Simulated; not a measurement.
# TaSb: a trial structure relaxed, part 4 of 4

Aim: relax a trial structure of TaSb and see where it ends.

DFT PBE, scalar-relativistic, plane waves, PAW.

### 5 Final relaxation

The end of the coarse run is made exact in the group found at a tolerance of 0.06 Å and reduced to its primitive cell.

The input, input.yaml:

```yaml
crystal:
  lattice:
    - [4.4643724886, 0.0, 0.0]
    - [0.0, 3.2792725746, 0.0]
    - [-0.4100080257, 0.0, 7.2233072274]
  atoms:
    - { symbol: Ta, position: [0.2474418051, 0.75, 0.9546080252] }
    - { symbol: Ta, position: [0.7525581949, 0.25, 0.0453919748] }
    - { symbol: Sb, position: [0.7233526958, 0.75, 0.7020202745] }
    - { symbol: Sb, position: [0.2766473042, 0.25, 0.2979797255] }
basis:
  ecutwfc: 420
kpoints:
  mp_grid: { grid: [10, 14, 6] }
hamiltonian:
  xc: pbe
scf:
  occupations: { method: gaussian, width: 0.1 }
output:
  forces: true
  stress: true
  eigenvalues: true
relax:
  adjacent_minimum: "off"
  f_tol: 0.01
  max_steps: 80
  cell: { stress_tol: 0.05 }
```

The run is started by

```sh
$ dft run input.yaml --threads 1 --pin off --max-ram 2560MiB --backend cpu --events-out ev --progress --plain --runs-dir out
```

Standard output:

```text
Warning: RAYON_NUM_THREADS=1 ignored (pool sized by the plan → 1); use --threads N
Engine: dft, x86_64-unknown-linux-gnu
Pseudopotentials: kind: paw
Pseudopotential: Ta, paw, valence charge 13, recommended cutoff 420 eV (normal), Ta.paw
Pseudopotential: Sb, paw, valence charge 15, recommended cutoff 420 eV (normal), Sb.paw
Functional definition: PBE
  parameter kappa = 0.804
  parameter beta = 0.06672455060314922
  exchange = pbe_x(kappa = kappa, mu = beta*pi^2/3)
  correlation = pbe_c(beta = beta)
Crystal: 4 atoms, lattice volume = 105.748 Å³
Basis set: ecut = 420 eV, 2085 PW (Γ), exchange–correlation on 60×48×100 points (8 copies of the dense FFT grid, shifted against one another)
Bands: 34, of which v1, the nominal top of the filled ones, is band 28 counted from 1 (27 counted from 0)
Symmetry: 4 space group operations
Space group: P21/m (ITA 11), of the structure as read, at distance tolerance 4.7e-5 Å
k-points: 256 of 840
Non-local potential: Ta, projectors of the file, l = 0: 3, l = 1: 2, l = 2: 2, l = 3: 1
Non-local potential: Sb, projectors of the file, l = 0: 2, l = 1: 2, l = 2: 2, l = 3: 2
PAW form: soft (Blöchl's): semilocal exchange-correlation on the pseudo side does not see the compensation charge
PAW one-centre angular grid: Ta, 590 points (default); XC on 64 Gauss nodes
PAW one-centre angular grid: Sb, 590 points (default); XC on 64 Gauss nodes
Initial density: superposition of atomic densities (neutral atoms: chi_scale 0, normalization atom), corrected by the library's trained network
Initial wavefunctions: pseudopotential atomic-orbital guess
Functional: x = pbe(κ = 0.804, μ = 0.2195149727645171), c = pbe(β = 0.06672455060314922)
SCF iter   1: F=—  HF=-32832.209938 eV  |F-HF|=—  |Δ(HF+E_count)|=         —  Δρ=6.28e-3  dr2=2.49e-2  ethr=1.77e-3  ⟨swp⟩=6.0  Hψ=38178  notcnv=0
preconditioner: auto → LDOS  [metal: Δε(μ)=0.001 eV  Ē_g=5.595 eV  σ=0.100 eV  W_gap=0.01  n_scr=24 (ndim 8)  ℏωp=16.1 eV  f_vac=0.017  D(μ)=3.80/eV (n_scr^D=28)  β→1.0]
SCF iter   2: F=—  HF=-32832.209430 eV  |F-HF|=—  |Δ(HF+E_count)|=   5.08e-4  Δρ=1.81e-3  dr2=3.89e-3  ethr=4.45e-5  ⟨swp⟩=3.0  Hψ=18202  notcnv=0  defer=1
SCF iter   3: F=—  HF=-32832.209192 eV  |F-HF|=—  |Δ(HF+E_count)|=   2.38e-4  Δρ=8.83e-4  dr2=1.27e-3  ethr=6.95e-6  ⟨swp⟩=2.0  Hψ=13587  notcnv=0  defer=1
SCF iter   4: F=—  HF=-32832.209001 eV  |F-HF|=—  |Δ(HF+E_count)|=   1.91e-4  Δρ=3.34e-4  dr2=1.15e-4  ethr=2.27e-6  ⟨swp⟩=2.0  Hψ=13259  notcnv=0  defer=1
SCF iter   5: F=—  HF=-32832.208992 eV  |F-HF|=—  |Δ(HF+E_count)|=   9.16e-6  Δρ=1.05e-4  dr2=1.41e-5  ethr=2.06e-7  ⟨swp⟩=2.8  Hψ=15189  notcnv=0  defer=1
SCF iter   6: F=—  HF=-32832.208991 eV  |F-HF|=—  |Δ(HF+E_count)|=   1.47e-6  Δρ=2.50e-5  dr2=7.95e-7  ethr=2.51e-8  ⟨swp⟩=2.0  Hψ=13221  notcnv=0  defer=1
SCF iter   7: F=-32832.208991 eV  HF=-32832.208991 eV  |F-HF|=8.32e-9  |Δ(HF+E_count)|=   3.73e-8  Δρ=5.52e-6  dr2=2.73e-8  ethr=1.79e-10  ⟨swp⟩=6.6  Hψ=41887  notcnv=0
SCF 1 converged in 7 iterations: F = -32832.208991 eV  dr2 = 2.73e-8
relax step   1: F+E_penalty+E_count = -32832.20899090 eV  Δ(F+E_penalty+E_count) = +0.000e0 eV  max|allowed force component| = 1.870e-1 eV/Å  Δτ_max = 0.0000 Å  P = -0.017 GPa  Ω = 105.748 Å³  (7 SCF iters, dr2 threshold 1.00e-7 eV, accepted)
Crystal: 4 atoms, lattice volume = 107.320 Å³
Basis set: ecut = 420 eV, 2131 PW (Γ), exchange–correlation on 60×48×100 points (8 copies of the dense FFT grid, shifted against one another)
Initial density: handed on by an earlier stage of this run
Initial wavefunctions: those handed on with the density
iter 1 solved again at ethr=5.06e-5 eV; its pass at ethr=3.10e-3 eV (dr2=2.84e-2 eV) is discarded
SCF iter   1: F=—  HF=-32832.211962 eV  |F-HF|=—  |Δ(HF+E_count)|=         —  Δρ=4.92e-3  dr2=2.80e-2  ethr=5.06e-5  ⟨swp⟩=1.3  Hψ=47770  notcnv=0
preconditioner: auto → LDOS  [metal: Δε(μ)=0.010 eV  Ē_g=5.642 eV  σ=0.100 eV  W_gap=0.06  n_scr=24 (ndim 8)  ℏωp=16.0 eV  f_vac=0.019  D(μ)=3.88/eV (n_scr^D=36)  β→1.0]
SCF iter   2: F=—  HF=-32832.210847 eV  |F-HF|=—  |Δ(HF+E_count)|=   1.12e-3  Δρ=2.35e-3  dr2=8.72e-3  ethr=5.01e-5  ⟨swp⟩=2.0  Hψ=16129  notcnv=0
SCF iter   3: F=—  HF=-32832.208133 eV  |F-HF|=—  |Δ(HF+E_count)|=   2.71e-3  Δρ=6.80e-4  dr2=6.42e-4  ethr=1.56e-5  ⟨swp⟩=2.0  Hψ=15042  notcnv=0
SCF iter   4: F=—  HF=-32832.208073 eV  |F-HF|=—  |Δ(HF+E_count)|=   6.00e-5  Δρ=1.94e-4  dr2=3.76e-5  ethr=1.15e-6  ⟨swp⟩=2.0  Hψ=13761  notcnv=0
SCF iter   5: F=—  HF=-32832.208087 eV  |F-HF|=—  |Δ(HF+E_count)|=   1.34e-5  Δρ=6.45e-5  dr2=4.72e-6  ethr=6.71e-8  ⟨swp⟩=2.0  Hψ=15291  notcnv=0
SCF iter   6: F=—  HF=-32832.208089 eV  |F-HF|=—  |Δ(HF+E_count)|=   2.72e-6  Δρ=1.93e-5  dr2=4.52e-7  ethr=8.44e-9  ⟨swp⟩=2.0  Hψ=13868  notcnv=0
SCF iter   7: F=-32832.208090 eV  HF=-32832.208090 eV  |F-HF|=7.20e-9  |Δ(HF+E_count)|=   1.58e-7  Δρ=6.62e-6  dr2=5.92e-8  ethr=7.14e-10  ⟨swp⟩=5.9  Hψ=36772  notcnv=0
SCF 2 converged in 7 iterations: F = -32832.208090 eV  dr2 = 5.92e-8
relax step   2: F+E_penalty+E_count = -32832.20808964 eV  Δ(F+E_penalty+E_count) = +9.013e-4 eV  max|allowed force component| = 2.996e-1 eV/Å  Δτ_max = 0.0526 Å  P = +0.343 GPa  Ω = 107.320 Å³  energy of the carried Pulay correction = -3.864e-4 eV  (7 SCF iters, dr2 threshold 4.00e-7 eV, rejected (line search))
Crystal: 4 atoms, lattice volume = 106.306 Å³
Basis set: ecut = 420 eV, 2097 PW (Γ), exchange–correlation on 60×48×100 points (8 copies of the dense FFT grid, shifted against one another)
iter 1 solved again at ethr=1.82e-5 eV; its pass at ethr=3.10e-3 eV (dr2=1.02e-2 eV) is discarded
SCF iter   1: F=—  HF=-32832.220047 eV  |F-HF|=—  |Δ(HF+E_count)|=         —  Δρ=2.85e-3  dr2=1.08e-2  ethr=1.82e-5  ⟨swp⟩=1.2  Hψ=44149  notcnv=0
preconditioner: auto → LDOS  [metal: Δε(μ)=0.004 eV  Ē_g=5.604 eV  σ=0.100 eV  W_gap=0.02  n_scr=24 (ndim 8)  ℏωp=16.1 eV  f_vac=0.012  D(μ)=3.59/eV (n_scr^D=24)  β→1.0]
SCF iter   2: F=—  HF=-32832.219437 eV  |F-HF|=—  |Δ(HF+E_count)|=   6.10e-4  Δρ=1.37e-3  dr2=3.44e-3  ethr=1.82e-5  ⟨swp⟩=2.0  Hψ=15327  notcnv=0
SCF iter   3: F=—  HF=-32832.218469 eV  |F-HF|=—  |Δ(HF+E_count)|=   9.68e-4  Δρ=3.95e-4  dr2=2.26e-4  ethr=6.14e-6  ⟨swp⟩=2.0  Hψ=14267  notcnv=0
SCF iter   4: F=—  HF=-32832.218441 eV  |F-HF|=—  |Δ(HF+E_count)|=   2.82e-5  Δρ=1.08e-4  dr2=1.02e-5  ethr=4.04e-7  ⟨swp⟩=2.0  Hψ=13759  notcnv=0
SCF iter   5: F=—  HF=-32832.218447 eV  |F-HF|=—  |Δ(HF+E_count)|=   5.64e-6  Δρ=3.42e-5  dr2=1.20e-6  ethr=1.82e-8  ⟨swp⟩=2.0  Hψ=15341  notcnv=0
SCF iter   6: F=—  HF=-32832.218448 eV  |F-HF|=—  |Δ(HF+E_count)|=   9.01e-7  Δρ=8.93e-6  dr2=9.13e-8  ethr=2.15e-9  ⟨swp⟩=2.0  Hψ=11267  notcnv=0
SCF iter   7: F=—  HF=-32832.218448 eV  |F-HF|=—  |Δ(HF+E_count)|=   4.50e-8  Δρ=3.21e-6  dr2=1.91e-8  ethr=1.63e-10  ⟨swp⟩=2.0  Hψ=15405  notcnv=0
SCF iter   8: F=—  HF=-32832.218448 eV  |F-HF|=—  |Δ(HF+E_count)|=  3.57e-10  Δρ=9.72e-7  dr2=8.06e-10  ethr=3.42e-11  ⟨swp⟩=2.0  Hψ=15362  notcnv=0
SCF iter   9: F=—  HF=-32832.218448 eV  |F-HF|=—  |Δ(HF+E_count)|=  8.15e-10  Δρ=2.86e-7  dr2=8.15e-11  ethr=1.44e-12  ⟨swp⟩=2.0  Hψ=12908  notcnv=0
SCF iter  10: F=-32832.218448 eV  HF=-32832.218448 eV  |F-HF|=1.46e-11  |Δ(HF+E_count)|=  2.91e-11  Δρ=1.06e-7  dr2=9.93e-12  ethr=1.00e-12  ⟨swp⟩=5.1  Hψ=30165  notcnv=0
SCF 3 converged in 10 iterations: F = -32832.218448 eV  dr2 = 9.93e-12
relax step   3: F+E_penalty+E_count = -32832.21844762 eV  Δ(F+E_penalty+E_count) = -9.457e-3 eV  max|allowed force component| = 2.449e-2 eV/Å  Δτ_max = 0.0245 Å  P = +0.053 GPa  Ω = 106.306 Å³  energy of the carried Pulay correction = -1.377e-4 eV  (10 SCF iters, accepted)
[... 11 lines left out ...]
relax step   4: F+E_penalty+E_count = -32832.22062510 eV  Δ(F+E_penalty+E_count) = -2.177e-3 eV  max|allowed force component| = 2.405e-2 eV/Å  Δτ_max = 0.0297 Å  P = +0.025 GPa  Ω = 105.885 Å³  energy of the carried Pulay correction = -3.385e-5 eV  (6 SCF iters, dr2 threshold 1.60e-7 eV, accepted)
[... 12 lines left out ...]
relax step   5: F+E_penalty+E_count = -32832.22276535 eV  Δ(F+E_penalty+E_count) = -2.140e-3 eV  max|allowed force component| = 6.572e-3 eV/Å  Δτ_max = 0.0805 Å  P = +0.059 GPa  Ω = 105.211 Å³  energy of the carried Pulay correction = +1.334e-4 eV  (7 SCF iters, dr2 threshold 1.13e-7 eV, accepted)
[... 11 lines left out ...]
relax step   6: F+E_penalty+E_count = -32832.22315366 eV  Δ(F+E_penalty+E_count) = -3.883e-4 eV  max|allowed force component| = 8.991e-4 eV/Å  Δτ_max = 0.0187 Å  P = +0.032 GPa  Ω = 106.005 Å³  energy of the carried Pulay correction = -6.338e-5 eV  (6 SCF iters, dr2 threshold 6.95e-8 eV, accepted)
[... 10 lines left out ...]
relax step   7: F+E_penalty+E_count = -32832.22317751 eV  Δ(F+E_penalty+E_count) = -2.384e-5 eV  max|allowed force component| = 6.996e-4 eV/Å  Δτ_max = 0.0035 Å  P = -0.033 GPa  Ω = 106.009 Å³  energy of the carried Pulay correction = -6.445e-5 eV  (5 SCF iters, dr2 threshold 2.32e-8 eV, accepted)
[... 8 lines left out ...]
relax step   8: F+E_penalty+E_count = -32832.22319798 eV  Δ(F+E_penalty+E_count) = -2.047e-5 eV  max|allowed force component| = 4.700e-4 eV/Å  Δτ_max = 0.0013 Å  P = +0.002 GPa  Ω = 105.988 Å³  energy of the carried Pulay correction = -5.922e-5 eV  (5 SCF iters, dr2 threshold 1.60e-8 eV, accepted)
Initial wavefunctions: pseudopotential atomic-orbital guess (no wavefunctions were taken with the density)
iter 1 solved again at ethr=5.07e-8 eV; its pass at ethr=3.10e-3 eV (dr2=2.84e-5 eV) is discarded
SCF iter   1: F=—  HF=-32832.223091 eV  |F-HF|=—  |Δ(HF+E_count)|=         —  Δρ=1.48e-4  dr2=6.62e-7  ethr=5.07e-8  ⟨swp⟩=3.5  Hψ=60576  notcnv=0
preconditioner: auto → LDOS  [metal: Δε(μ)=0.001 eV  Ē_g=5.612 eV  σ=0.100 eV  W_gap=0.01  n_scr=24 (ndim 8)  ℏωp=16.1 eV  f_vac=0.010  D(μ)=3.48/eV (n_scr^D=24)  β→1.0]
SCF iter   2: F=—  HF=-32832.223368 eV  |F-HF|=—  |Δ(HF+E_count)|=   2.77e-4  Δρ=3.42e-6  dr2=1.57e-8  ethr=1.18e-9  ⟨swp⟩=2.0  Hψ=11273  notcnv=0
SCF iter   3: F=—  HF=-32832.223368 eV  |F-HF|=—  |Δ(HF+E_count)|=  3.06e-10  Δρ=1.32e-6  dr2=3.44e-9  ethr=2.80e-11  ⟨swp⟩=2.0  Hψ=15915  notcnv=0
SCF iter   4: F=—  HF=-32832.223368 eV  |F-HF|=—  |Δ(HF+E_count)|=  6.84e-10  Δρ=3.88e-7  dr2=2.31e-10  ethr=6.13e-12  ⟨swp⟩=2.0  Hψ=14529  notcnv=0
SCF iter   5: F=-32832.223368 eV  HF=-32832.223368 eV  |F-HF|=7.28e-12  |Δ(HF+E_count)|=  4.37e-11  Δρ=9.71e-8  dr2=1.11e-11  ethr=1.00e-12  ⟨swp⟩=5.8  Hψ=35771  notcnv=0
SCF 9 converged in 5 iterations: F = -32832.223368 eV  dr2 = 1.11e-11
relax step   9: F+E_penalty+E_count = -32832.22336803 eV  Δ(F+E_penalty+E_count) = -1.701e-4 eV  max|allowed force component| = 4.709e-4 eV/Å  Δτ_max = 0.0000 Å  P = +0.002 GPa  Ω = 105.988 Å³  stress off target by 7.04e-3 GPa  SCF on the basis re-selected at this cell (its energy is not comparable with the rows above)  (5 SCF iters)
basis re-selected at this cell: Δ(F+E_penalty+E_count) = -1.701e-4 eV, ΔP = -0.000 GPa vs the last step (what re-selecting the basis moved, of the pressure what is left beyond the Pulay correction that the steps carried, after the strain that the cell walked since its last selection, with what the two solves' SCF thresholds leave and, on support functions, any second-order correction that the steps lacked; it is no measure of the basis error at this ecutwfc). This SCF's stress stands 7.04e-3 GPa from its target on what of the cell is left free (relax.cell.stress_tol is 5.00e-2 GPa) and its largest allowed force component is 4.71e-4 eV/Å (relax.f_tol is 1.00e-2 eV/Å): within both
SCF converged after 5 iterations
Free energy (F): -32832.223368 eV
Harris-Foulkes:  -32832.223368 eV  (|F-HF|=7.28e-12)
Internal energy: -32832.205981 eV  (E = F + TS)
E sigma→0 (E₀):  -32832.214674 eV
Entropy (-TS):   -0.017387 eV (-4.347 meV/atom)
Fermi energy:    11.392055 eV
--- Per-component energies (eV) ---
  E_band       = -679.400484
  E_kinetic    = 1144.931604
  E_local      = -5402.189583  (includes V_loc(G=0)·N_el)
  E_nonlocal   = 754.697131
  E_hartree    = 2319.125609
  E_xc         = -712.372116
  E_vxc        = -598.692145  (∫ρ·V_xc dr)
  E_paw        = -25944.833124  (= ΣΔE_a)
  E_vpaw       = -1216.399092  (= ΣTr[D̂ρ^β])
  E_aug_tail   = 0.000292  (compensation charges beyond the density's cutoff)
  E_ewald      = -4991.565794
  E_smearing   = -0.017387  (= −TS)
  E_closure    = 0.000000  (closes the sum)
  Σ components = -32832.223368   (vs F -32832.223368, Δ=0.00e0)
--- Forces (eV/Å), atoms counted from 1 ---
  atom   1  Ta    -0.00004418     0.00000000     0.00016479
  atom   2  Ta     0.00004418     0.00000000    -0.00016479
  atom   3  Sb    -0.00022110     0.00000000    -0.00047090
  atom   4  Sb     0.00022110     0.00000000     0.00047090
  max |Σ_I F_I| component: 2.71e-20 eV/Å
--- Stress (GPa, compression-positive) ---
        0.000052       0.000000       0.004374
        0.000000       0.001996       0.000000
        0.004374       0.000000       0.004296
  P = ⅓ Tr σ = 0.0021 GPa (0.021 kbar)
--- Band table (eV; the first three rows and the last of 256) ---
  k-point 0: bands = ["-56.2428", "-56.1285", "-23.1316", "-22.9480", "-22.8321", "-22.7911", "-22.3309", "-22.1379", "-17.1077", "-17.1065", "-17.0295", "-17.0284", "-16.9857", "-16.9838", "-16.9290", "-16.9255", "-16.9244", "-16.9164", "0.6369", "2.0055", "5.8364", "7.8333", "8.5318", "9.9398", "10.3915", "10.5537", "10.7898", "11.7984", "12.2958", "13.5530", "13.6750", "13.8390", "15.0830", "15.2744"]
  k-point 1: bands = ["-56.2428", "-56.1285", "-23.1316", "-22.9480", "-22.8321", "-22.7911", "-22.3309", "-22.1379", "-17.1076", "-17.1066", "-17.0304", "-17.0275", "-16.9857", "-16.9839", "-16.9306", "-16.9239", "-16.9239", "-16.9168", "0.7014", "1.8796", "6.0131", "7.7575", "8.4599", "9.9962", "10.1038", "10.5537", "11.1478", "11.7784", "12.3100", "13.6743", "13.6750", "13.8547", "14.8699", "15.1828"]
  k-point 2: bands = ["-56.2428", "-56.1285", "-23.1316", "-22.9480", "-22.8321", "-22.7911", "-22.3309", "-22.1379", "-17.1074", "-17.1068", "-17.0313", "-17.0265", "-16.9856", "-16.9839", "-16.9326", "-16.9226", "-16.9220", "-16.9181", "0.8827", "1.5859", "6.4466", "7.5069", "8.3430", "9.5935", "10.4354", "10.5537", "11.4285", "11.7401", "12.4725", "13.6747", "13.8195", "13.8813", "14.1201", "15.4372"]
  k-point 255: bands = ["-56.1780", "-56.1780", "-23.1411", "-23.1411", "-22.8694", "-22.8694", "-22.2432", "-22.2432", "-17.0543", "-17.0543", "-17.0163", "-17.0163", "-17.0102", "-17.0102", "-16.9275", "-16.9275", "-16.9155", "-16.9155", "3.5151", "3.5151", "7.0594", "7.0594", "8.8242", "8.8242", "9.7508", "9.7508", "10.5331", "10.5331", "11.1483", "11.1483", "13.3436", "13.3436", "14.7521", "14.7521"]
--- Relaxed structure (8 steps of the walk, 7 accepted, 1 SCFs on fresh bases) ---
  F+E_penalty+E_count = -32832.22336803 eV   max|allowed force component| = 4.709e-4 eV/Å   (the final SCF, on the basis selected at the relaxed cell)
  cell:  # Å, volume = 105.9879 Å³
    - [4.437041756267398, 2.761298111528143e-17, 0.12435781146137016]
    - [2.02829158869506e-17, 3.293862061796034, 3.4598831713440035e-18]
    - [-0.2062883539567503, 5.085164602797641e-18, 7.246208772810277]
  atoms:
    - { symbol: Ta, position: [0.24998116039365123, 0.75, 0.9583350084364244] }
    - { symbol: Ta, position: [0.750018839606349, 0.25, 0.04166499156357586] }
    - { symbol: Sb, position: [0.7498193766201329, 0.75, 0.7015741562534801] }
    - { symbol: Sb, position: [0.25018062337986735, 0.25, 0.2984258437465201] }
```

Wall time 12 min (1 thread of Intel Xeon at 2.70GHz, shared host); peak memory 0.9 GiB.

Relaxation path:

| step | energy from step 1 (eV/cell) | largest force component (eV/Å) | pressure (GPa) | volume (Å³) |
| --- | --- | --- | --- | --- |
| 1 | 0.0000 | 0.1870 | -0.02 | 105.75 |
| 2 | 0.0009 | 0.2996 | 0.34 | 107.32 |
| 3 | -0.0095 | 0.0245 | 0.05 | 106.31 |
| 4 | -0.0116 | 0.0241 | 0.03 | 105.89 |
| 5 | -0.0138 | 0.0066 | 0.06 | 105.21 |
| 6 | -0.0142 | 0.0009 | 0.03 | 106.00 |
| 7 | -0.0142 | 0.0007 | -0.03 | 106.01 |
| 8 | -0.0142 | 0.0005 | 0.00 | 105.99 |
| 9 | -0.0144 | 0.0005 | 0.00 | 105.99 |

Step 1 is the start. Step 9 repeats the geometry before it on a plane-wave basis chosen anew for that cell, so its energy need not be comparable with the rows above. Step 2 was tried and not accepted.

|  | before | after | change |
| --- | --- | --- | --- |
| a (Å) | 4.464 | 4.439 | -0.6 % |
| b (Å) | 3.279 | 3.294 | +0.4 % |
| c (Å) | 7.235 | 7.249 | +0.2 % |
| β (°) | 93.25 | 90.03 | -3.5 % |
| volume (Å³/atom) | 26.44 | 26.50 | +0.2 % |
| shortest distance (Å) | 2.835 | 2.829 | -0.2 % |
| space group (0.01 Å) | P2_1/m | Pmmn | changed |

Forces and stress were held to the start's 4 operations: a distortion of lower symmetry was not tested.

### 6 Changed: hubbard.sites [{species: Ta, l: d, u_eff: 5.0}], hubbard.double_counting fll

The input, input.yaml:

```yaml
crystal:
  lattice:
    - [4.4370417563, 0.0, 0.1243578115]
    - [0.0, 3.2938620618, 0.0]
    - [-0.206288354, 0.0, 7.2462087728]
  atoms:
    - { symbol: Ta, position: [0.2499811604, 0.75, 0.9583350084] }
    - { symbol: Ta, position: [0.7500188396, 0.25, 0.0416649916] }
    - { symbol: Sb, position: [0.7498193766, 0.75, 0.7015741563] }
    - { symbol: Sb, position: [0.2501806234, 0.25, 0.2984258437] }
basis:
  ecutwfc: 420
kpoints:
  mp_grid: { grid: [10, 14, 6] }
hamiltonian:
  xc: pbe
  hubbard: { sites: [{ species: Ta, l: d, u_eff: 5.0 }], double_counting: fll }
scf:
  occupations: { method: gaussian, width: 0.1 }
output:
  forces: true
  eigenvalues: true
  stress: true
```

The run is started by

```sh
$ dft run input.yaml --threads 1 --pin off --max-ram 2560MiB --backend cpu --events-out ev --progress --plain --runs-dir out
```

Standard output, shortened:

```text
Warning: RAYON_NUM_THREADS=1 ignored (pool sized by the plan → 1); use --threads N
Ta: projections on atomic orbitals take those of the free atom [Kr 4d10 4f14] 5s2 5p6 5d3 6s2, of charge +0.00 (hamiltonian.pseudopotentials.projection_atoms); the dataset's partial waves leave at most 6.0e-5 of an orbital's norm unspanned inside its sphere
[...]
  atom   1  Ta     0.02161315    -0.00000000    -0.78812705
  atom   2  Ta    -0.02161315     0.00000000     0.78812705
  atom   3  Sb     0.01187899    -0.00000000    -0.42007262
  atom   4  Sb    -0.01187899     0.00000000     0.42007262
[...]
--- Stress (GPa, compression-positive) ---
        3.465957      -0.000000      -0.012588
        0.000000       3.413197       0.000000
       -0.012588       0.000000       4.075638
  P = ⅓ Tr σ = 3.6516 GPa (36.516 kbar)
--- Band table (eV; the first three rows and the last of 256) ---
[...]
Occupation matrices written to <dir>
```

Wall time 2.1 min (1 thread of Intel Xeon at 2.70GHz, shared host); peak memory 1.5 GiB.

| run | ending | energy change | pressure (GPa) | gap (eV) | force (eV/Å) | cycles | time |
| --- | --- | --- | --- | --- | --- | --- | --- |
| step 5 | converged | 0 | 0.0 | 0.00 | 0.00 | - | 12 min |
| variant | converged | +2.79 eV/atom (U changed: no physical gain or loss) | 3.7 | 0.00 | 0.79 | 12 | 2.1 min |

Changing the Hubbard U moves the energy by +2.79 eV/atom, and the pressure goes from 0.0 to 3.7 GPa and the largest force goes from 0.00 to 0.79 eV/Å. The U term adds an energy of its own, so the shift says nothing about which run is better.

### 7 Summary of results

This closing draws on all 4 parts. Changes of volume or cell count from the first structure of part 1.

```
                              quantity                                                                      value
symmetry at the end (tolerance 0.05 Å)                                                  space group Pmmn (No. 59)
                     conventional cell  a = 3.294 Å, b = 4.439 Å, c = 7.249 Å, α = 90.00°, β = 90.00°, γ = 90.00°
                                volume                                                              26.50 Å³/atom
              energy over the elements                                                              +0.32 eV/atom
                       gap on the mesh                                                               none (metal)
```

**Reading.** The symmetry goes from space group P2_1/m (No. 11) to space group Pmmn (No. 59) (read at 0.05 Å; 0.001 Å gives P2_1/m (No. 11)), and the volume per atom shrinks by 48.9 % from the first guess. With a positive formation energy it can't be a ground state. No finished test with a distortion of lower symmetry is shown, so the end may be a saddle point. The runs treat Sb, Ta without spin-orbit coupling.
